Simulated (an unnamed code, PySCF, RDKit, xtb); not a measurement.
**Which structure has the formula C2H5AlLi+?**

Only the formula C2H5AlLi+ is given (charge +1). Aim: find the structure of lowest free energy at 298.15 K, then its properties.

The funnel: GFN2-xTB relaxations, single points with a density functional, relaxations at PBE-D3(BJ)/def2-SVP, harmonic vibrations, and a last energy at a higher level. All values are calculated.

4 further runs of the same task are left out: 4 set aside as unsound or not needed.

## (1) Candidates

A program enumerates the bonding patterns with one Lewis structure each (two rings at most, one unusual centre or charged pair), with their diastereomers. O–O, O–halogen and N–halogen bonds and N–N–N chains are not drawn. That gives 19 candidates.

c009 [Li][Al+][CH2]C; c023 [Li][CH+][AlH][CH3]; c047 [Li][C+](C)[AlH2]; c126 [CH2+][Li-][Al+][CH3]; c204 [CH2+][Al+][Li-][CH3]; c228 [Li][CH2][Al+][CH3]; c255 [Li][AlH][CH2][CH2+]; c264 [Li][C@H]([CH2+])[AlH2]; c281 [Li][Al]([CH2+])[CH3]; c311 [CH2+][CH2][Li-][AlH+]; c335 [Li][CH+][CH2][AlH2]; c434 [Li][CH2][CH2][AlH+]; c448 [CH2+][Li-][CH2][AlH+]; c617 [Li][AlH][CH+]C; c736 [Li][CH2][CH+][AlH2]; c806 [Li][CH2][AlH][CH2+]; c842 [Li][C@H](C)[AlH+]; c843 C[CH+][Li-][AlH+]; c994 [CH3][Li-][CH+][AlH+].

Candidates are built by distance geometry, with a force field where one applies, in up to four conformers (letters a to d). 10 starts with atoms placed at random are added, to find patterns that the rules miss.

## (2) Search with GFN2-xTB

All 35 starts are relaxed the same way. One of them, c692 (atoms placed at random), in full:

start.xyz reads:

```xyz
9
c692
C     -1.929600     1.176200     0.436130
C     -1.697760    -1.177440    -0.379660
Al    -0.270630     0.696600     0.332660
Li     1.159630    -0.249680    -2.224680
H     -0.026250    -0.320260    -1.542740
H     -1.205450    -1.948560    -0.591150
H      0.825280     1.372290     1.518950
H     -1.326990     1.849340     0.820330
H     -1.957920     0.597780    -0.315720
```

The run is started by

```
$ xtb start.xyz --gfn 2 --opt --chrg 1
```

Output, cut to the lines that bear on the results:

```text
* xtb version 6.7.1
[...]
          :  # basis functions                  27          :
[...]
          :  # electrons                        16          :
[...]
          :  Hamiltonian                  GFN2-xTB          :
[...]
          :  net charge                          1          :
          :  unpaired electrons                  0          :
[...]
   *** convergence criteria satisfied after 24 iterations ***
[...]
   *** GEOMETRY OPTIMIZATION CONVERGED AFTER 55 ITERATIONS ***
[...]
   *** convergence criteria satisfied after 3 iterations ***
[...]
         ::                     SUMMARY                     ::
         :::::::::::::::::::::::::::::::::::::::::::::::::::::
         :: total energy              -7.683356056123 Eh    ::
         :: gradient norm              0.000638184779 Eh/a0 ::
         :: HOMO-LUMO gap              1.652697623491 eV    ::
         ::.................................................::
         :: SCC energy                -7.786953405448 Eh    ::
         :: -> isotropic ES            0.136188829476 Eh    ::
         :: -> anisotropic ES         -0.008791216805 Eh    ::
         :: -> anisotropic XC         -0.006257214432 Eh    ::
         :: -> dispersion             -0.003067841399 Eh    ::
         :: repulsion energy           0.103597349326 Eh    ::
         :: add. restraining           0.000000000000 Eh    ::
         :: total charge               1.000000000000 e     ::
         :::::::::::::::::::::::::::::::::::::::::::::::::::::
[...]
         8        2.0000           -0.5112829             -13.9127 (HOMO)
         9                         -0.4505474             -12.2600 (LUMO)
[...]
     #   Z          covCN         q      C6AA      α(0)
     1   6          3.628    -0.156    23.995     7.056
     2   6          4.362    -0.262    25.698     7.199
     3  13          3.233     0.362    93.506    19.705
     4   3          1.478     0.644    31.525    16.983
     5   1          0.946     0.096     1.820     2.109
     6   1          0.953     0.096     1.820     2.109
     7   1          0.882    -0.005     3.157     2.781
     8   1          0.925     0.113     1.673     2.022
     9   1          0.925     0.112     1.679     2.027
[...]
     #   Z sym  total        # sym  WBO       # sym  WBO       # sym  WBO
 ---------------------------------------------------------------------------
     1   6      3.909 --     3      1.122     8      0.911     9      0.911
                             2      0.856
     2   6      3.919 --     5      0.901     6      0.900     3      0.870
                             1      0.856     4      0.342
     3  13      3.201 --     1      1.122     7      0.876     2      0.870
                             4      0.129
     4   3      0.650 --     2      0.342     3      0.129
     5   1      0.991 --     2      0.901
     6   1      0.991 --     2      0.900
     7   1      1.000 --     3      0.876
     8   1      0.987 --     1      0.911
     9   1      0.987 --     1      0.911
 ---------------------------------------------------------------------------
[...]
molecular dipole:
                 x           y           z       tot (Debye)
 q only:        0.771      -1.105      -1.075
   full:        1.087      -1.613      -1.478       6.208
molecular quadrupole (traceless):
[...]
          | TOTAL ENERGY               -7.683356056123 Eh   |
          | GRADIENT NORM               0.000638184779 Eh/α |
          | HOMO-LUMO GAP               1.652697623491 eV   |
           -------------------------------------------------
[...]
```

## (3) What the search left

34 of the 35 relaxations converged; 14 ended on a minimum already found. 20 distinct structures remain:

```tsv
label	start	SMILES after	spin	energy (kcal/mol)	note
c009a	drawn	[Li][Al+][CH2]C	singlet	0.0	
c264a	drawn	[Li][H][AlH][CH][CH2] ‡	singlet	1.7	H-bridged
c335b	drawn and random	[Li][H][AlH][CH][CH2] ‡	singlet	2.6	H-bridged
c684	random	[Li][H][AlH][CH][CH2] ‡	singlet	4.4	H-bridged
c228a	drawn and random	[Li][CH2][Al+][CH3]	singlet	5.6	
c255b	drawn	[Li][AlH][CH2][CH2+]	singlet	18.3	
c960	random	[CH3][C]1([Al])[H][Li][H]1 ‡	singlet	18.9	
c255a	drawn	[Li][AlH][CH2][CH2+]	singlet	20.2	
c843a	drawn	[Li][C@H](C)[AlH+]	singlet	22.8	bonds changed
c311a	drawn	[AlH][Li]1[CH2][CH2]1 ‡	singlet	24.5	bonds changed
c052	random	[Li]1[CH2]2[AlH][CH2]12 ‡	singlet	24.5	
c806a	drawn and random	[Li]1[CH2]2[CH2][AlH]12 ‡	singlet	27.8	bonds changed
c806b	drawn and random	[Li]1[CH2]2[CH2][AlH]12 ‡	singlet	28.0	bonds changed
c434b	drawn	[Li][CH2][CH2][AlH+]	singlet	29.4	
c617a	drawn	[Li][H][Al][CH][CH3] ‡	singlet	34.9	bonds changed
c222	random	[CH2][CH]1[Li][Al]1.[H][H] ‡	singlet	49.2	fell apart
c047a	drawn	[CH3][C]1[Li][AlH2]1 ‡	singlet	51.3	bonds changed
c357	random	[CH3][CH][Al].[LiH] ‡	singlet	64.3	fell apart
c041	random	[H][H].[H][H][AlH]1[C]2[Li][C]21 ‡	singlet	84.4	fell apart
c126a	drawn	[CH2][Li][Al][CH3] ‡	singlet	89.8
```

‡ marks the bonded skeleton alone, with all bonds drawn single: no Lewis structure was assigned that passes a check against the bond lengths.

## (4) Second filter: single points

A choice of the minima (the low ones first, few conformers of a pattern, up to a cap) and the lowest that fell apart get a single point at r2SCAN-D4/def2-SVP on the tight-binding geometry, and one at HF/STO-3G for comparison. The lowest singlets are also tried as triplets at the same geometry (label ending in t). The first, c009a:

input.yaml reads:

```yaml
crystal:
  periodic: [false, false, false]
  atoms:
    - symbol: C
      position_ang: [-0.515334, -0.440566, 1.282013]
    - symbol: C
      position_ang: [0.493242, -1.389795, 0.568722]
    - symbol: Al
      position_ang: [-2.282787, -0.653322, 0.455256]
    - symbol: Li
      position_ang: [-4.661125, -0.963806, -0.699280]
    - symbol: H
      position_ang: [-0.132763, 0.595029, 1.210031]
    - symbol: H
      position_ang: [-0.510693, -0.672185, 2.363001]
    - symbol: H
      position_ang: [1.484680, -1.295032, 1.006116]
    - symbol: H
      position_ang: [0.181559, -2.431500, 0.659970]
    - symbol: H
      position_ang: [0.567482, -1.153729, -0.494023]
basis:
  gaussian:
    orbitals: def2-SVP
total_charge: 1
hamiltonian:
  xc: {name: r2SCAN}
  dispersion: d4
scf:
  lower_state_search: "off"
```

The run is started by

```
$ dft run input.yaml --threads 1 --pin off --max-ram 2610MiB --events-out events.jsonl --progress --plain --runs-dir runs
```

Output, cut to the lines that bear on the results:

```text
Warning: RAYON_NUM_THREADS=1 ignored (pool sized by the plan → 1); use --threads N
Functional definition: r2SCAN
  name "r2SCAN"
[...]
935 factors; their error is unknown
[...]
mean field -8944.69836330 eV, -328.7116019169 hartree, gradient 7.7e-6 eV, S^2 0.000000; 0 other end points of the search recorded, 0 dependent functions left out
reference -8944.69837848 eV, -328.7116024749 hartree; 16, 16 occupied and 64, 64 virtual orbitals, 935 factors
Total energy: -8944.72923672 eV, -328.7127364941 hartree
Checks for a lower state left out: stability, starts, cluster_reference, orbital_swaps, neighbouring_geometries, increment
```

Wall time 2.2 s (1 thread of Arm Neoverse V2, shared host).

Relative energies in kcal/mol, each column from its lowest structure that stays in one piece:

```tsv
label	SMILES	spin	GFN2-xTB	HF/STO-3G	r2SCAN-D4/def2-SVP
c009a	[Li][Al+][CH2]C	singlet	0.0	0.0	0.0
c228a	[Li][CH2][Al+][CH3]	singlet	5.6	38.0	0.8
c960	[CH3][C]1([Al])[H][Li][H]1 ‡	singlet	18.9	61.4	8.0
c264a	[Li][H][AlH][CH][CH2] ‡	singlet	1.7	66.3	12.8
c335b	[Li][H][AlH][CH][CH2] ‡	singlet	2.6	72.0	13.4
c684	[Li][H][AlH][CH][CH2] ‡	singlet	4.4	70.4	15.2
c052	[Li]1[CH2]2[AlH][CH2]12 ‡	singlet	24.5	78.7	16.7
c255b	[Li][AlH][CH2][CH2+]	singlet	18.3	60.5	21.2
c311a	[AlH][Li]1[CH2][CH2]1 ‡	singlet	24.5	34.9	27.9
c843a	[Li][C@H](C)[AlH+]	singlet	22.8	64.1	28.9
c255a	[Li][AlH][CH2][CH2+]	singlet	20.2	71.7	32.4
c960t	[CH3][C]1([Al])[H][Li][H]1 ‡	triplet	–	–	50.8
c222	[CH2][CH]1[Li][Al]1.[H][H] ‡	singlet	49.2	105.4	52.3
c009at	[Li][Al+][CH2]C	triplet	–	–	54.6
c228at	[Li][CH2][Al+][CH3]	triplet	–	–	90.5
```

‡ marks the bonded skeleton alone, with all bonds drawn single: no Lewis structure was assigned that passes a check against the bond lengths.

## (5) Relaxing the best candidates

6 candidates are relaxed at PBE-D3(BJ)/def2-SVP (chosen among the lowest in one piece). The first, c009a:

input.yaml reads:

```yaml
crystal:
  periodic: [false, false, false]
  atoms:
    - {symbol: C, position_ang: [-0.515334, -0.440566, 1.282013]}
    - {symbol: C, position_ang: [0.493242, -1.389795, 0.568722]}
    - {symbol: Al, position_ang: [-2.282787, -0.653322, 0.455256]}
    - {symbol: Li, position_ang: [-4.661125, -0.963806, -0.699280]}
    - {symbol: H, position_ang: [-0.132763, 0.595029, 1.210031]}
    - {symbol: H, position_ang: [-0.510693, -0.672185, 2.363001]}
    - {symbol: H, position_ang: [1.484680, -1.295032, 1.006116]}
    - {symbol: H, position_ang: [0.181559, -2.431500, 0.659970]}
    - {symbol: H, position_ang: [0.567482, -1.153729, -0.494023]}
basis:
  gaussian: {orbitals: def2-SVP}
total_charge: 1
hamiltonian: {xc: {name: PBE}, dispersion: d3bj}
scf: {lower_state_search: "off"}
relax: {f_tol: 0.003}
```

The run is started by

```
$ dft run input.yaml --threads 1 --pin off --max-ram 2610MiB --events-out events.jsonl --progress --plain --runs-dir runs
```

Output, cut to the lines that bear on the results:

```text
Warning: RAYON_NUM_THREADS=1 ignored (pool sized by the plan → 1); use --threads N
[...]
Functional definition: PBE
  name "PBE"
[...]
935 factors; their error is unknown
[...]
mean field -8939.52369420 eV, -328.5214363350 hartree, gradient 4.0e-6 eV, S^2 0.000000; 0 other end points of the search recorded, 0 dependent functions left out
[...]
reference -8939.52374544 eV, -328.5214382179 hartree; 16, 16 occupied and 64, 64 virtual orbitals, 935 factors
relax step   1: F+E_penalty+E_count = -8939.69036410 eV  Δ(F+E_penalty+E_count) = +0.000e0 eV  max|allowed force component| = 8.565e-1 eV/Å  Δτ_max = 0.0000 Å  (17 SCF iters, accepted)
[...]
relax step   7: F+E_penalty+E_count = -8939.75342355 eV  Δ(F+E_penalty+E_count) = -1.022e-4 eV  max|allowed force component| = 1.122e-2 eV/Å  Δτ_max = 0.0083 Å  (21 SCF iters, accepted)
[...]
Atom 0 at    -0.519946    -0.500318     1.211026 Å, force    -0.001522     0.000166    -0.000318 eV/Å
Atom 1 at     0.569300    -1.398335     0.584495 Å, force     0.001513    -0.000265     0.000106 eV/Å
Atom 2 at    -2.317939    -0.641578     0.450398 Å, force    -0.000662     0.000027    -0.000137 eV/Å
Atom 3 at    -4.856958    -0.840364    -0.622773 Å, force    -0.000677    -0.000166    -0.000432 eV/Å
Atom 4 at    -0.231371     0.576735     1.148830 Å, force     0.000942     0.000076     0.000348 eV/Å
Atom 5 at    -0.620069    -0.701389     2.304978 Å, force     0.000924     0.000079     0.000449 eV/Å
Atom 6 at     1.544428    -1.239561     1.087672 Å, force    -0.000038    -0.000021     0.000004 eV/Å
Atom 7 at     0.331606    -2.477321     0.679214 Å, force    -0.000252     0.000009    -0.000002 eV/Å
Atom 8 at     0.725209    -1.182775    -0.492033 Å, force    -0.000229     0.000094    -0.000017 eV/Å
Dipole moment:    -2.416379     0.043986    -0.763638 e Å
Checks for a lower state left out: stability, starts, cluster_reference, orbital_swaps, neighbouring_geometries, increment
```

It took 13 s on 1 thread of Arm Neoverse V2, shared host.

Energy change by step (eV): 0.0000, -0.0540, -0.0591, -0.0607, -0.0621, -0.0630, -0.0631, -0.0631.

After the run. Bond lengths: C1–C2 1.544 Å, C1–Al3 1.957 Å, Al3–Li4 2.764 Å, C1–H5 1.117 Å, C1–H6 1.117 Å, C2–H7 1.109 Å, C2–H8 1.109 Å, C2–H9 1.109 Å. Some angles: C2–C1–Al3 116.6°, C1–Al3–Li4 180.0°, C1–C2–H7 110.7°, C1–C2–H8 112.3°, C1–C2–H9 112.3°, C2–C1–H5 110.9°, C2–C1–H6 110.8°, Al3–C1–H5 106.6°, Al3–C1–H6 106.6°, H7–C2–H8 106.8°.

## (6) After refinement

```tsv
label	spin	r2SCAN-D4/def2-SVP (kcal/mol)	PBE-D3(BJ)/def2-SVP, relaxed (kcal/mol)	time	note
c009a	singlet	0.0	0.0	13 s	
c228a	singlet	0.8	1.7	64 s	
c960	singlet	8.0	2.1	12 s	rearranged to [Al][CH2]1[Li][H][CH2]1 ‡
c335b	singlet	13.4	13.8	31 s	rearranged to [CH2][CH][Al]1[H][Li][H]1 ‡
c684	singlet	15.2	13.9	26 s	H-bridged
c264a	singlet	12.8	14.4	28 s	H-bridged
```

‡ marks the bonded skeleton alone, with all bonds drawn single: no Lewis structure was assigned that passes a check against the bond lengths.

c009a: Bond lengths: C1–C2 1.544 Å, C1–Al3 1.957 Å, Al3–Li4 2.764 Å, C1–H5 1.117 Å, C1–H6 1.117 Å, C2–H7 1.109 Å, C2–H8 1.109 Å, C2–H9 1.109 Å. Some angles: C2–C1–Al3 116.6°, C1–Al3–Li4 180.0°, C1–C2–H7 110.7°, C1–C2–H8 112.3°, C1–C2–H9 112.3°, C2–C1–H5 110.9°, C2–C1–H6 110.8°, Al3–C1–H5 106.6°, Al3–C1–H6 106.6°, H7–C2–H8 106.8°.

c228a: Bond lengths: C1–Al3 1.857 Å, C2–Al3 1.934 Å, C1–Li4 2.031 Å, C1–H5 1.117 Å, C1–H6 1.117 Å, C2–H7 1.109 Å, C2–H8 1.111 Å, C2–H9 1.111 Å. Some angles: C1–Al3–C2 170.7°, Al3–C1–Li4 126.9°, Al3–C1–H5 108.8°, Al3–C1–H6 108.8°, Li4–C1–H5 101.6°, Li4–C1–H6 101.6°, Al3–C2–H7 111.2°, Al3–C2–H8 110.5°, Al3–C2–H9 110.4°, H5–C1–H6 107.9°.

c960: Bond lengths: C1–C2 1.538 Å, C2–Al3 2.152 Å, C2–Li4 2.090 Å, C1–H5 1.109 Å, C1–H6 1.136 Å, C2–H7 1.118 Å, C1–H8 1.109 Å, C2–H9 1.118 Å. Some angles: C1–C2–Al3 110.3°, C1–C2–Li4 74.5°, Al3–C2–Li4 175.2°, C1–C2–H7 115.5°, C1–C2–H9 115.5°, Al3–C2–H7 101.5°, Al3–C2–H9 101.5°, Li4–C2–H7 75.9°, Li4–C2–H9 75.9°, C2–C1–H5 111.7°.

c335b: Bond lengths: C1–C2 1.357 Å, C1–Al3 1.910 Å, C1–H5 1.106 Å, C2–H6 1.105 Å, C2–H7 1.105 Å, Al3–H8 1.643 Å, Al3–H9 1.642 Å. Some angles: C2–C1–Al3 121.0°, C1–C2–H6 123.2°, C1–C2–H7 121.5°, C2–C1–H5 118.3°, Al3–C1–H5 120.7°, C1–Al3–H8 129.2°, C1–Al3–H9 133.5°.

## (7) Vibrations and thermal terms

The lowest few in one piece go on as finalists (c335b, c684, c264a drop out). Harmonic vibrations at PBE-D3(BJ)/def2-SVP test each finalist and give the zero-point energy and the thermal terms. The first, c009a:

input.yaml reads:

```yaml
crystal:
  periodic: [false, false, false]
  atoms:
    - {symbol: C, position_ang: [-0.519946, -0.500318, 1.211026]}
    - {symbol: C, position_ang: [0.569300, -1.398335, 0.584495]}
    - {symbol: Al, position_ang: [-2.317939, -0.641578, 0.450398]}
    - {symbol: Li, position_ang: [-4.856958, -0.840364, -0.622773]}
    - {symbol: H, position_ang: [-0.231371, 0.576735, 1.148830]}
    - {symbol: H, position_ang: [-0.620069, -0.701389, 2.304978]}
    - {symbol: H, position_ang: [1.544428, -1.239561, 1.087672]}
    - {symbol: H, position_ang: [0.331606, -2.477321, 0.679214]}
    - {symbol: H, position_ang: [0.725209, -1.182775, -0.492033]}
basis:
  gaussian:
    orbitals: def2-SVP
total_charge: 1
hamiltonian:
  xc: pbe
  dispersion: d3bj
phonons: {}
scf:
  lower_state_search: off
```

The run is started by

```
$ dft run input.yaml --threads 1 --pin off --max-ram 2610MiB --events-out events.jsonl --progress --plain --runs-dir runs
```

Output, cut to the lines that bear on the results:

```text
Warning: RAYON_NUM_THREADS=1 ignored (pool sized by the plan → 1); use --threads N
Functional definition: PBE
  name "PBE"
[...]
935 factors; their error is unknown
[...]
mean field -8939.58857909 eV, -328.5238208110 hartree, gradient 2.2e-6 eV, S^2 0.000000; 0 other end points of the search recorded, 0 dependent functions left out
[...]
reference -8939.58863037 eV, -328.5238226953 hartree; 16, 16 occupied and 64, 64 virtual orbitals, 935 factors
[...]
935 factors; their error is unknown
mean field -8939.58848076 eV, -328.5238171972 hartree, gradient 9.1e-7 eV, S^2 0.000000; 0 other end points of the search recorded, 0 dependent functions left out
[...]
reference -8939.58853203 eV, -328.5238190815 hartree; 16, 16 occupied and 64, 64 virtual orbitals, 935 factors
[...]
935 factors; their error is unknown
[...]
Atom 2 at    -2.317939    -0.641578     0.450398 Å, force    -0.000657     0.000025    -0.000142 eV/Å
Atom 3 at    -4.856958    -0.840364    -0.622773 Å, force    -0.000687    -0.000152    -0.000420 eV/Å
Atom 4 at    -0.231371     0.576735     1.148830 Å, force     0.000916     0.000100     0.000361 eV/Å
Atom 5 at    -0.620069    -0.701389     2.304978 Å, force     0.000900     0.000098     0.000461 eV/Å
Atom 6 at     1.544428    -1.239561     1.087672 Å, force    -0.000042    -0.000030    -0.000007 eV/Å
Atom 7 at     0.331606    -2.477321     0.679214 Å, force    -0.000233    -0.000026    -0.000025 eV/Å
Atom 8 at     0.725209    -1.182775    -0.492033 Å, force    -0.000211     0.000068    -0.000043 eV/Å
Dipole moment:    -2.416378     0.043987    -0.763638 e Å
Vibrations: 63.89 92.60 193.58 202.38 294.90 513.59 590.08 874.65 910.79 984.82 1151.16 1181.04 1339.77 1352.09 1420.03 1433.39 2931.42 2976.35 2979.07 3063.85 3064.26 cm⁻¹, zero-point energy 1.711833 eV
Checks for a lower state left out: stability, starts, cluster_reference, orbital_swaps, neighbouring_geometries, increment
```

Run time: 67 s. Hardware: 1 thread of Arm Neoverse V2, shared host.

## (8) Zero-point energy and free-energy terms

At 298.15 K and 1 atm, ideal gas, rigid rotor and harmonic oscillator:

```tsv
label	SMILES	spin	point group	lowest mode (cm⁻¹)	zero-point (kcal/mol)	G − E (kcal/mol)
c009a	[Li][Al+][CH2]C	singlet	Cs	64	39.5	20.7
c228a	[Li][CH2][Al+][CH3]	singlet	Cs	36	36.7	17.5
c960	[Al][CH2]1[Li][H][CH2]1 ‡	singlet	Cs	137	39.3	21.2
```

‡ marks the bonded skeleton alone, with all bonds drawn single: no Lewis structure was assigned that passes a check against the bond lengths.

## (9) The final energy

Single points at CCSD(T)/def2-TZVP on the refined geometries decide the order.

c009a, CCSD(T)/def2-TZVP:

input.yaml reads:

```yaml
crystal:
  periodic: [false, false, false]
  atoms:
    - symbol: C
      position_ang: [-0.519946, -0.500318, 1.211026]
    - symbol: C
      position_ang: [0.569300, -1.398335, 0.584495]
    - symbol: Al
      position_ang: [-2.317939, -0.641578, 0.450398]
    - symbol: Li
      position_ang: [-4.856958, -0.840364, -0.622773]
    - symbol: H
      position_ang: [-0.231371, 0.576735, 1.148830]
    - symbol: H
      position_ang: [-0.620069, -0.701389, 2.304978]
    - symbol: H
      position_ang: [1.544428, -1.239561, 1.087672]
    - symbol: H
      position_ang: [0.331606, -2.477321, 0.679214]
    - symbol: H
      position_ang: [0.725209, -1.182775, -0.492033]
basis:
  gaussian: {orbitals: def2-TZVP}
total_charge: 1
correlation: {method: ccsd_t, frozen_orbitals: {Al: 5, Li: 0, H: 0, C: 1}}
```

The run is started by

```
$ dft run input.yaml --threads 1 --pin off --max-ram 2610MiB --events-out events.jsonl --progress --plain --runs-dir runs
```

Output, cut to the lines that bear on the results:

```text
Warning: RAYON_NUM_THREADS=1 ignored (pool sized by the plan → 1); use --threads N
Functional definition: HF
  name "HF"
[...]
1021 factors; integrals over basis functions are off by at most 1.3e-3 eV
[...]
mean field -8921.20620462 eV, -327.8482810092 hartree, gradient 3.4e-6 eV, S^2 0.000000; 0 other end points of the search recorded, 0 dependent functions left out
7 core orbitals not correlated: weight in the atoms' cores, before any rotation towards them, 1.000 or more for the frozen orbitals, at most 0.000 for the correlated occupied ones
reference -8921.20620462 eV, -327.8482810092 hartree; 9, 9 occupied and 127, 127 virtual orbitals, 1021 factors
second order -11.60723848 eV of doubles, -0.00000000 eV of singles
cycle   1  -12.38802251 eV  change   -7.8e-1 eV  update   8.2e-2
[...]
cycle  10  -12.81567852 eV  change    7.6e-6 eV  update   1.5e-5
perturbative correction -0.44417879 eV, -0.0163232695 hartree
Total energy: -8934.46606193 eV, -328.3355717774 hartree
```

It took 21 s on 1 thread of Arm Neoverse V2, shared host; peak memory 0.87 GiB.

[end of part 1 of 2]
